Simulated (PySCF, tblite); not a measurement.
# C3H9Al2BrF2: geometry, infrared bands and NMR shifts

Aim: predict the infrared bands and NMR shifts of C3H9Al2BrF2 (`CC[CH2][Al@H-]1[F+][Al@H-]([Br])[F+]1`).

The runs use tblite 0.8.0 and PySCF 2.14.0, with density-fitted response routines of our own; the level of theory stands in each step. All values are computed, except where a source is named. Atoms are numbered from 0 throughout.

### Step 1. The molecule as given

17 atoms, charge 0, multiplicity 1; geometry from: force field or distance geometry start.

Bonds of the start (Å): C0–C1 1.51, C1–C2 1.53, C2–Al3 1.96, Al3–F4 1.79, F4–Al5 1.79, Al5–Br6 2.36, Al5–F7 1.80, F7–Al3 1.82, C0–H8 1.09, C0–H9 1.11, C0–H10 1.14, C1–H11 1.11, C1–H12 1.10, C2–H13 1.11, C2–H14 1.10, Al3–H15 1.59, Al5–H16 1.58.

### Step 2. Geometry optimisation with GFN2-xTB

What the job is given:

```
{"job": {"kind": "relax", "xc": "GFN2-xTB", "basis": "xTB"}, "charge": 0, "multiplicity": 1}
C     -1.913100     1.127000     0.169500
C     -1.657900     0.003100    -0.807800
C     -0.903200    -1.086800    -0.038900
Al     0.764700    -0.287400     0.615200
F      2.139600    -0.300200    -0.535900
Al     3.167100    -0.464600     0.925100
Br     3.390400     1.635900     1.981700
F      1.795900    -1.369500     1.649600
H     -1.329200     0.947700     1.071200
H     -1.732000     2.124700    -0.277100
H     -3.011100     1.076900     0.471000
H     -1.022200     0.427200    -1.608200
H     -2.636200    -0.353200    -1.164400
H     -1.526000    -1.365900     0.834700
H     -0.719000    -1.942500    -0.708100
H      0.680700     1.127600     1.326000
H      4.504400    -1.288000     0.736000
```

On the command line:

```
OMP_NUM_THREADS=1 python probes_run.py task.json out
```

One launch serves the whole session: the jobs run in the order shown.

Log:

```text
step      E/eV     max force
  0    -732.92520    3.394
  1    -733.28813    1.812
  2    -733.48530    0.675
  3    -733.54328    0.650
  4    -733.60992    0.836
  5    -733.68681    0.823
  6    -733.73385    0.576
  7    -733.76363    0.546
  8    -733.79702    0.556
  9    -733.82984    0.505
 10    -733.86380    0.419
 11    -733.89118    0.363
 12    -733.91085    0.365
 13    -733.92637    0.436
 14    -733.94178    0.332
 15    -733.95195    0.193
 16    -733.95680    0.155
 17    -733.96027    0.140
 18    -733.96446    0.183
 19    -733.97068    0.282
 20    -733.97867    0.327
 21    -733.98603    0.280
 22    -733.99060    0.168
 23    -733.99379    0.137
 24    -733.99694    0.187
 25    -734.00013    0.197
 26    -734.00375    0.186
 27    -734.00876    0.195
 28    -734.01617    0.202
 29    -734.02556    0.217
 30    -734.03563    0.214
 31    -734.04545    0.235
 32    -734.05512    0.218
 33    -734.06531    0.240
 34    -734.07568    0.313
 35    -734.08551    0.293
 36    -734.09060    0.333
 37    -734.09690    0.316
 38    -734.10290    0.202
 39    -734.11108    0.146
 40    -734.11951    0.292
 41    -734.13036    0.380
 42    -734.13941    0.285
 43    -734.14752    0.257
 44    -734.15434    0.222
 45    -734.15781    0.210
 46    -734.16243    0.170
 47    -734.16803    0.116
 48    -734.17154    0.123
 49    -734.17604    0.145
 50    -734.18046    0.161
 51    -734.18587    0.164
 52    -734.19043    0.168
 53    -734.19371    0.145
 54    -734.19607    0.174
 55    -734.19784    0.121
 56    -734.19968    0.114
 57    -734.20128    0.108
 58    -734.20234    0.077
 59    -734.20359    0.060
 60    -734.20458    0.073
 61    -734.20549    0.068
 62    -734.20644    0.086
 63    -734.20739    0.075
 64    -734.20808    0.048
 65    -734.20843    0.044
 66    -734.20865    0.042
 67    -734.20887    0.035
 68    -734.20936    0.033
 69    -734.20962    0.037
 70    -734.20985    0.034
 71    -734.21001    0.029
 72    -734.21025    0.030
 73    -734.21055    0.037
 74    -734.21084    0.043
 75    -734.21109    0.048
 76    -734.21133    0.043
 77    -734.21167    0.038
 78    -734.21217    0.057
 79    -734.21279    0.081
 80    -734.21346    0.087
 81    -734.21414    0.077
 82    -734.21488    0.051
 83    -734.21568    0.055
 84    -734.21633    0.048
 85    -734.21674    0.043
 86    -734.21702    0.051
 87    -734.21744    0.055
 88    -734.21817    0.074
 89    -734.21906    0.081
 90    -734.21997    0.086
 91    -734.22076    0.082
 92    -734.22145    0.062
 93    -734.22224    0.059
 94    -734.22291    0.099
 95    -734.22414    0.080
 96    -734.22573    0.084
 97    -734.22752    0.113
 98    -734.22894    0.071
 99    -734.22978    0.067
100    -734.23035    0.052
101    -734.23073    0.055
102    -734.23124    0.042
103    -734.23179    0.045
104    -734.23289    0.052
105    -734.23363    0.046
106    -734.23389    0.056
107    -734.23425    0.052
108    -734.23453    0.045
109    -734.23519    0.035
110    -734.23548    0.032
111    -734.23584    0.029
112    -734.23605    0.021
113    -734.23613    0.021
114    -734.23622    0.025
115    -734.23635    0.026
116    -734.23651    0.027
117    -734.23660    0.024
118    -734.23668    0.026
119    -734.23677    0.020
120    -734.23689    0.034
121    -734.23704    0.033
122    -734.23723    0.031
123    -734.23738    0.027
124    -734.23757    0.029
125    -734.23783    0.035
126    -734.23821    0.062
127    -734.23874    0.070
128    -734.23940    0.074
129    -734.24000    0.061
130    -734.24050    0.054
131    -734.24082    0.039
132    -734.24124    0.036
133    -734.24160    0.039
134    -734.24217    0.051
135    -734.24260    0.055
136    -734.24297    0.040
137    -734.24332    0.043
138    -734.24358    0.039
139    -734.24386    0.039
140    -734.24412    0.033
141    -734.24435    0.038
142    -734.24463    0.033
143    -734.24482    0.031
144    -734.24496    0.029
145    -734.24511    0.032
146    -734.24534    0.033
147    -734.24563    0.036
148    -734.24594    0.036
149    -734.24625    0.045
150    -734.24659    0.048
151    -734.24700    0.047
152    -734.24735    0.038
153    -734.24757    0.033
154    -734.24772    0.036
155    -734.24785    0.035
156    -734.24808    0.040
157    -734.24844    0.051
158    -734.24915    0.076
159    -734.25021    0.096
160    -734.25176    0.099
161    -734.25383    0.105
162    -734.25133    0.206
163    -734.25728    0.119
164    -734.25954    0.140
165    -734.26468    0.211
166    -734.26987    0.155
167    -734.27485    0.189
168    -734.27669    0.155
169    -734.27960    0.165
170    -734.28143    0.203
171    -734.28565    0.156
172    -734.28757    0.079
173    -734.28911    0.080
174    -734.29127    0.090
175    -734.29280    0.108
176    -734.29470    0.105
177    -734.29641    0.100
178    -734.29749    0.072
179    -734.29834    0.039
180    -734.29885    0.064
181    -734.29930    0.066
182    -734.29978    0.053
183    -734.30008    0.026
184    -734.30017    0.023
185    -734.30023    0.021
186    -734.30028    0.018
187    -734.30040    0.019
188    -734.30049    0.019
189    -734.30057    0.016
190    -734.30064    0.016
191    -734.30072    0.016
192    -734.30079    0.015
193    -734.30086    0.014
194    -734.30091    0.017
195    -734.30096    0.019
196    -734.30102    0.016
197    -734.30110    0.021
198    -734.30118    0.028
199    -734.30126    0.028
200    -734.30137    0.021
201    -734.30147    0.022
202    -734.30157    0.023
203    -734.30167    0.020
204    -734.30176    0.025
205    -734.30185    0.022
206    -734.30192    0.019
207    -734.30197    0.017
208    -734.30200    0.012
209    -734.30202    0.013
210    -734.30204    0.010
```

Step by step: (not every step is listed)

```csv
step,energy from step 0 (eV),largest force (eV/Å)
0,0.0000,3.3936
1,-0.3629,1.8124
2,-0.5601,0.6747
3,-0.6181,0.6499
4,-0.6847,0.8358
5,-0.7616,0.8228
6,-0.8086,0.5762
7,-0.8384,0.5460
8,-0.8718,0.5565
27,-1.0836,0.1950
46,-1.2372,0.1698
65,-1.2832,0.0437
84,-1.2911,0.0478
103,-1.3066,0.0455
122,-1.3120,0.0310
141,-1.3192,0.0377
160,-1.3266,0.0993
179,-1.3731,0.0390
198,-1.3760,0.0282
205,-1.3766,0.0217
206,-1.3767,0.0193
207,-1.3768,0.0175
208,-1.3768,0.0122
209,-1.3768,0.0130
210,-1.3768,0.0101
```

Close pairs (by a distance rule), those that changed most:

```csv
bond,before (Å),after (Å),change (Å)
Al3–Al5,2.429,2.821,+0.392
Al5–Br6,2.362,2.234,-0.128
Al3–F4,1.793,1.865,+0.071
Al5–H16,1.582,1.511,-0.071
Al3–H15,1.586,1.532,-0.054
C0–H10,1.140,1.088,-0.052
Al3–F7,1.818,1.869,+0.051
C0–H9,1.108,1.087,-0.021
```

The next job starts from the end point, and lists it.

### Step 3. Vibrational analysis with GFN2-xTB

What the job is given:

```
{"job": {"kind": "ir", "xc": "GFN2-xTB", "basis": "xTB"}, "charge": 0, "multiplicity": 1}
C     -2.071529     0.644564     0.601232
C     -1.761634     0.103095    -0.783741
C     -0.564157    -0.859847    -0.713861
Al     0.787817     0.378256     0.021371
F      2.584619    -0.081245    -0.171092
Al     2.995146    -0.530422     1.524120
Br     4.692989     0.504804     2.541426
F      1.316007     0.080891     1.789570
H     -1.163003     1.110500     1.011562
H     -2.859174     1.393376     0.577978
H     -2.369938    -0.158723     1.271419
H     -1.511081     0.940589    -1.442345
H     -2.645946    -0.388059    -1.197873
H     -0.843681    -1.730382    -0.105378
H     -0.362664    -1.258900    -1.715978
H      0.917456     1.898090    -0.123514
H      2.851775    -2.034558     1.554657
```

Log:

```text
mode    cm-1     km/mol
  1      17.3      0.35
  2      35.2      0.27
  3      58.6      1.90
  4      83.8      0.99
  5     102.9      2.32
  6     109.8      2.01
  7     138.6      8.16
  8     204.2     24.14
  9     239.0      4.15
 10     248.4      6.04
 11     265.5      3.69
 12     365.3     32.33
 13     390.8     20.63
 14     415.7    270.43
 15     434.3    120.24
 16     502.0     72.31
 17     541.8     72.05
 18     550.4     71.15
 19     606.6    195.39
 20     636.4    350.49
 21     646.3    609.20
 22     674.0     59.16
 23     815.7      3.34
 24     921.0      0.62
 25     967.7     11.49
 26    1010.7     11.34
 27    1093.6      6.07
 28    1169.7      5.47
 29    1208.9      5.38
 30    1258.3      2.44
 31    1329.9      2.88
 32    1395.8      3.37
 33    1448.2      6.27
 34    1463.8      1.40
 35    1481.2      2.43
 36    1493.7      0.43
 37    1842.7    165.73
 38    1960.6    169.26
 39    2867.4     99.92
 40    2885.4     25.80
 41    2909.1     21.86
 42    2934.2     59.27
 43    2958.6     66.36
 44    3024.7     27.69
 45    3036.1     28.05
```

The strongest bands and the atoms that carry them (share of the mass-weighted mode):

```csv
cm⁻¹,km/mol,atoms
416,270.4,"F7 25 %, Al5 21 %, F4 17 %, Al3 13 %"
434,120.2,"F4 32 %, F7 24 %, Al3 20 %"
607,195.4,"H15 27 %, C2 23 %, H13 17 %"
636,350.5,"H15 50 %, C2 14 %"
646,609.2,"H16 55 %, Al5 14 %, C2 12 %"
1843,165.7,H15 96 %
1961,169.3,H16 97 %
2867,99.9,H8 90 %
```

### Step 4. Nuclear shieldings: PBE0/pcSseg-1

Same as in step 3 but for these lines:

```diff
@@ -1,2 +1,2 @@
-{"job": {"kind": "ir", "xc": "GFN2-xTB", "basis": "xTB"}, "charge": 0, "multiplicity": 1}
+{"job": {"kind": "nmr", "xc": "PBE0", "basis": "pcSseg-1"}, "charge": 0, "multiplicity": 1}
 C     -2.071529     0.644564     0.601232
```

Method: GIAO PBE0/pcSseg-1 NMR shielding, non-relativistic, gas phase.

Log:

```text
coarse grid: 68424 points
cycle   1  E = -3377.4044917353  dE = -7.058e-01  |g| = 9.900e-01  |ddm| = 3.710e+00
cycle   2  E = -3377.3528072002  dE =  5.168e-02  |g| = 1.017e+00  |ddm| = 1.053e+00
cycle   3  E = -3377.5074856669  dE = -1.547e-01  |g| = 1.859e-01  |ddm| = 6.750e-01
cycle   4  E = -3377.5120433604  dE = -4.558e-03  |g| = 3.570e-02  |ddm| = 1.133e-01
cycle   5  E = -3377.5122284714  dE = -1.851e-04  |g| = 1.131e-02  |ddm| = 3.385e-02
cycle   6  E = -3377.5122583302  dE = -2.986e-05  |g| = 1.705e-03  |ddm| = 1.001e-02
cycle   7  E = -3377.5122588674  dE = -5.372e-07  |g| = 5.486e-04  |ddm| = 1.882e-03
final grid: 142040 points
cycle   8  E = -3377.5121638114  dE = -1.496e-07  |g| = 6.083e-04  |ddm| = 1.843e-03
cycle   9  E = -3377.5121637787  dE =  3.275e-08  |g| = 7.122e-04  |ddm| = 1.037e-03
cycle  10  E = -3377.5121639039  dE = -1.252e-07  |g| = 5.164e-05  |ddm| = 5.641e-04
cycle  11  E = -3377.5121639045  dE = -6.085e-10  |g| = 1.137e-05  |ddm| = 5.314e-05
converged SCF energy = -3377.5121639045

GIAO shielding tensors (ppm)
atom      isotropic    diamagn.    paramagn.     s11        s22        s33       span
  0 C      161.227     251.536     -90.308    142.940    160.669    180.073     37.132
  1 C      167.190     249.816     -82.626    161.475    166.448    173.647     12.172
  2 C      172.074     252.314     -80.240    154.833    172.270    189.119     34.286
  3 Al     416.848     793.608    -376.759    321.615    352.361    576.569    254.954
  4 F      330.087     473.785    -143.698    276.088    342.779    371.395     95.307
  5 Al     440.349     793.365    -353.016    388.505    389.235    543.307    154.802
  6 Br    2709.286    3123.948    -414.662   2488.815   2608.887   3030.154    541.339
  7 F      333.242     474.319    -141.077    273.825    349.387    376.513    102.688
  8 H       31.229      32.061      -0.833     26.995     31.003     35.688      8.693
  9 H       30.005      28.859       1.146     25.382     26.806     37.827     12.445
 10 H       30.403      30.727      -0.325     27.440     27.996     35.772      8.331
 11 H       30.190      31.419      -1.229     26.243     28.263     36.063      9.820
 12 H       29.694      29.578       0.117     24.302     27.773     37.009     12.707
 13 H       30.849      32.263      -1.414     27.230     29.065     36.253      9.023
 14 H       30.712      31.410      -0.698     25.522     28.662     37.953     12.431
 15 H       27.443      30.068      -2.625     23.097     26.547     32.686      9.589
 16 H       27.643      28.942      -1.299     22.693     26.373     33.865     11.172
```

It took 1.7 min on 1 thread of Arm Neoverse N1, shared host; peak memory 1.1 GiB.

Shifts follow as δ = σ(reference) − σ, with reference shieldings (ppm) from runs at the same level and on the same kind of geometry: 1H TMS 31.72, 13C TMS 186.9, 19F CFCl3 170.9, 27Al AlH4- 490.0, 79Br HBr 2622. The references are single molecules in the gas phase, so shifts against H2O, NH3, PH3, H3PO4 or CFCl3 are not on the usual liquid scales and can be off by tens of ppm. Shifts against hydride references such as AlH4− lie on their own scale. Atoms listed in one row are averaged.

```csv
atoms,environment,σ (ppm),δ (ppm)
C0,methyl carbon,161.2,25.7
C1,sp3 CH2,167.2,19.7
C2,sp3 CH2 bonded to Al,172.1,14.9
H15,,27.44,4.27
H16,,27.64,4.07
"H11, H12",hydrogen on an sp3 CH2,29.94,1.77
"H8, H9, H10",hydrogen on a methyl carbon,30.55,1.17
"H13, H14",hydrogen on an sp3 CH2 bonded to Al,30.78,0.94
Al3,,416.8,73.1
Al5,,440.3,49.6
"F4, F7","fluorine bonded to 2 Al, in a 4-membered ring",331.7,-160.7
Br6,bromine bonded to Al,2709,-87
```

The run also stored atomic charges by several schemes (e):

```csv
atoms,Mulliken,IAO,Hirshfeld,ESP fit
C0,-0.31,-0.39,-0.10,-0.41
C1,-0.30,-0.24,-0.07,0.30
C2,-0.60,-0.62,-0.21,-0.53
Al3,1.09,1.03,0.49,0.80
"F4, F7",-0.53,-0.51,-0.18,-0.28
Al5,1.09,1.01,0.47,0.62
Br6,-0.38,-0.28,-0.17,-0.21
```

Mayer bond orders: C0–C1 1.04, C1–C2 1.00, C2–Al3 0.85, Al3–F4 0.39, F4–Al5 0.44, Al5–Br6 1.00, Al5–F7 0.43, F7–Al3 0.38.

The fields below are evaluated on a grid from the run's orbitals.

Frontier orbitals at PBE0/pcSseg-1, with the share of their density that lies nearest to each atom:

```csv
orbital,energy (eV),lies on
HOMO,-8.10,C2 35 %; H15 18 %; Al3 14 %
LUMO,-0.18,"Al3, Al5 about 15 % each; F4, F7 about 14 % each; H8, H15, H16 about 8 % each"
```

ELF in a plane through or near 6 of the atoms.

Ten even steps from ' ' (0.00) to '@' (1.00):
```
                                                        
                                                        
                                                        
        ..::..                                          
    ..--++**++--            ..==  ..%%%%..              
    ::**%%%%##==    ..      ##@@++++@@@@**              
  ..++%%====##**  ..++++..  %%@@@@%%@@@@%%              
  ..**##==--####..==%%%%--  ##@@%%--@@@@==              
  ::**%%::::%%++  ==%%%%++  ::##++..**--                
  ..++%%%%##++::%%  **##..  ::  ##@@++..                
    ==******::--**....::  --##--++++##%%++              
      ::....::..        --%%%%==%%++@@@@@@==            
            ==##**..    ==##++::**--@@@@@@--            
            **%%**..    ::--++++==  ==@@**              
            ::**++          --++--                      
                            ::==::                      
                                                        
                                                        
                                                        
                                                        
```
The map spans 15.4 Å across and 9.5 Å up, centred on the molecule. Atoms in the plane (x, y in Å): C0 (1.9, 1.0), C2 (0.8, -1.2), Al5 (-3.3, -0.1), H8 (1.0, 1.5), H9 (2.7, 1.7), H12 (2.9, -0.8).

On the surface of density 0.002 e/bohr³ the electrostatic potential runs from -0.48 V near Br6 to 1.88 V near Al5.

### Step 5. Summary of results

| quantity | value |
| --- | --- |
| strongest single infrared mode (GFN2-xTB) | 646 cm⁻¹, 609 km/mol |
| zero-point energy (GFN2-xTB) | 69.7 kcal/mol |
| 13C shifts against TMS (PBE0/pcSseg-1) | 25.7, 19.7, 14.9 ppm |
| 1H shifts against TMS (PBE0/pcSseg-1, means over atoms taken as alike) | 4.27, 4.07, 1.77, 1.17, 0.94 ppm |
| 27Al shifts against AlH4- (PBE0/pcSseg-1) | 73.1, 49.6 ppm |
| 19F shifts against CFCl3 (PBE0/pcSseg-1, means over atoms taken as alike) | -160.7 ppm |
| 79Br shifts against HBr (PBE0/pcSseg-1) | -87 ppm |
| surface potential, least and greatest | -0.48 V and 1.88 V |

The optimisation took 210 steps and gained 1.377 eV; among the close pairs (by a distance rule), Al3–Al5 changed most, from 2.429 to 2.821 Å. All 45 modes are real, so the xTB geometry is a minimum. The strongest single mode, at 646 cm⁻¹, moves mainly H16. GFN2-xTB is a fitted tight-binding method: band positions and strengths are rough. Its intensities can rank the bands wrongly. At PBE0/pcSseg-1: The widest tensor belongs to Br6: span 541 ppm, with a paramagnetic part of -415 ppm. Spin-orbit coupling is left out, which matters for shieldings and couplings at and beside the heavy atoms.
